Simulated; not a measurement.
**CHClGaNO (SMILES O=C=[N][GaH][Cl]): r2SCAN0/6-31G(d) (spherical functions)**

What is the vertical ionisation energy of CHClGaNO at r2SCAN0/6-31G* (spherical functions)? 

Program for the calculation: unnamed code.

153 further runs of the same task are left out: 153 set aside as unsound or not needed. Runs told in other sessions of the task aren't counted.

### 1 The system as given

CHClGaNO has 6 atoms, charge 0, and is taken as a singlet. As SMILES, `O=C=[N][GaH][Cl]`. Geometry: relaxed at PBE0-D4/def2-TZVP. This is one conformer, not always the lowest.

Bond lengths: O1–C2 1.163 Å, C2–N3 1.203 Å, N3–Ga4 1.824 Å, Ga4–Cl5 2.132 Å, Ga4–H6 1.540 Å. Angles: O1–C2–N3 176.4°, C2–N3–Ga4 142.4°, N3–Ga4–Cl5 115.2°, N3–Ga4–H6 121.8°, Cl5–Ga4–H6 123.0°.

### 2 The energy at r2SCAN0/6-31G(d) (spherical functions)

The input, in.yaml:

```yaml
basis:
  gaussian:
    orbitals: 6-31G_st_-spherical.json
crystal:
  periodic: [false, false, false]
  atoms:
    - {symbol: O, position_ang: [-0.700200, -2.626600, -0.696700]}
    - {symbol: C, position_ang: [-0.691800, -1.486000, -0.467600]}
    - {symbol: N, position_ang: [-0.756800, -0.304700, -0.247900]}
    - {symbol: Ga, position_ang: [0.248500, 1.124400, 0.275700]}
    - {symbol: Cl, position_ang: [2.297400, 0.694600, 0.677800]}
    - {symbol: H, position_ang: [-0.354900, 2.534400, 0.412700]}
hamiltonian:
  xc: {name: r2SCAN0}
accuracy: high
output: {orbitals: {seedname: orbitals}}
```

The basis set 6-31G* is read from a file made from the Basis Set Exchange's data (not shown).

On the command line:

```sh
$ dft run in.yaml --threads 1 --pin off --max-ram 3480MiB --events-out events.jsonl --progress --plain --runs-dir runs
```

The log of the run:

```text
Warning: RAYON_NUM_THREADS=1 ignored (pool sized by the plan → 1); use --threads N
Functional definition: r2SCAN0
  name "r2SCAN0"
  parameter a = 0.25
  parameter k0 = 0.174
  parameter k1 = 0.065
  parameter a1 = 4.9479
  exchange = (1 - a)*r2scan_x(k0 = k0, k1 = k1, a1 = a1) + a*exact_x
  correlation = r2scan_c
1936 factors; integrals over basis functions are off by at most 5.4e-9 eV
mean field evaluation 1: about -69474.9515 eV, gradient 5.0e1 eV
mean field evaluation 2: about -69471.0729 eV, gradient 6.7e1 eV
mean field evaluation 4: about -69479.5994 eV, gradient 2.6e0 eV
mean field evaluation 8: about -69479.7906 eV, gradient 4.3e-1 eV
mean field evaluation 16: about -69479.7912 eV, gradient 7.9e-5 eV
mean field -69479.79117905 eV, -2553.3352307362 hartree, gradient 4.6e-8 eV, S^2 0.000000; 0 other end points of the search recorded, 0 dependent functions left out
reference -69479.79117991 eV, -2553.3352307678 hartree; 35, 35 occupied and 59, 59 virtual orbitals, 1936 factors
Total energy: -69479.79117991 eV, -2553.3352307678 hartree
```

Run time: 18 s. Hardware: 1 thread of Arm Neoverse V2, shared host; peak memory 0.41 GiB.

### 3 The doublet cation

The input, input.yaml:

```yaml
crystal:
  periodic: [false, false, false]
  atoms:
    - {symbol: O, position_ang: [-0.700200, -2.626600, -0.696700]}
    - {symbol: C, position_ang: [-0.691800, -1.486000, -0.467600]}
    - {symbol: N, position_ang: [-0.756800, -0.304700, -0.247900]}
    - {symbol: Ga, position_ang: [0.248500, 1.124400, 0.275700]}
    - {symbol: Cl, position_ang: [2.297400, 0.694600, 0.677800]}
    - {symbol: H, position_ang: [-0.354900, 2.534400, 0.412700]}
basis:
  gaussian:
    orbitals: 6-31G_st_-spherical.json
total_charge: 1
magnetization:
  spin_polarized: true
  initial_magnetization: 1
hamiltonian:
  xc: {name: r2SCAN0}
accuracy: high
output: {orbitals: {seedname: orbitals}}
```

The basis set 6-31G* is read from a file made from the Basis Set Exchange's data (not shown).

On the command line:

```sh
$ dft run input.yaml --threads 1 --pin off --max-ram 3480MiB --events-out events.jsonl --progress --plain --runs-dir runs
```

The log of the run:

```text
Warning: RAYON_NUM_THREADS=1 ignored (pool sized by the plan → 1); use --threads N
Functional definition: r2SCAN0
  name "r2SCAN0"
  parameter a = 0.25
  parameter k0 = 0.174
  parameter k1 = 0.065
  parameter a1 = 4.9479
  exchange = (1 - a)*r2scan_x(k0 = k0, k1 = k1, a1 = a1) + a*exact_x
  correlation = r2scan_c
1935 factors; integrals over basis functions are off by at most 5.4e-9 eV
mean field evaluation 1: about -69457.3201 eV, gradient 4.9e1 eV
mean field evaluation 2: about -69386.7577 eV, gradient 1.1e2 eV
mean field evaluation 4: about -69464.7759 eV, gradient 2.4e1 eV
mean field evaluation 8: about -69468.5920 eV, gradient 1.4e0 eV
mean field evaluation 16: about -69468.7902 eV, gradient 3.1e-2 eV
mean field evaluation 32: about -69468.7902 eV, gradient 3.9e-5 eV
mean field evaluation 64: about -69468.6013 eV, gradient 9.7e-1 eV
mean field -69468.79017919 eV, -2552.9309514482 hartree, gradient 7.0e-8 eV, S^2 0.780869; 6 other end points of the search recorded, 0 dependent functions left out
reference -69468.79018132 eV, -2552.9309515265 hartree; 35, 34 occupied and 59, 60 virtual orbitals, 1935 factors
Total energy: -69468.79018132 eV, -2552.9309515265 hartree
```

Wall time 2.2 min (1 thread of Arm Neoverse V2, shared host); peak memory 0.75 GiB.

### 4 Summary of results

Level: r2SCAN0/6-31G* (spherical functions).

| quantity | value |
| --- | --- |
| singlet CHClGaNO: total energy | -2553.33523 Eh |
| singlet CHClGaNO: HOMO energy | -8.98 eV |
| singlet CHClGaNO: LUMO energy | -1.70 eV |
| singlet CHClGaNO: HOMO–LUMO gap | 7.29 eV |
| doublet cation: total energy | -2552.93095 Eh |
| doublet cation: HOMO energy (highest over α and β) | -14.71 eV |
| doublet cation: LUMO energy (lowest over α and β) | -12.96 eV |
| doublet cation: ⟨S²⟩ | 0.781 |
| vertical ionisation energy (to the doublet cation) | 11.001 eV |

Removing an electron at fixed nuclei costs 11.00 eV (1061 kJ/mol). −ε(HOMO) before ionisation, 8.98 eV, is 2.02 eV below this ionisation energy.
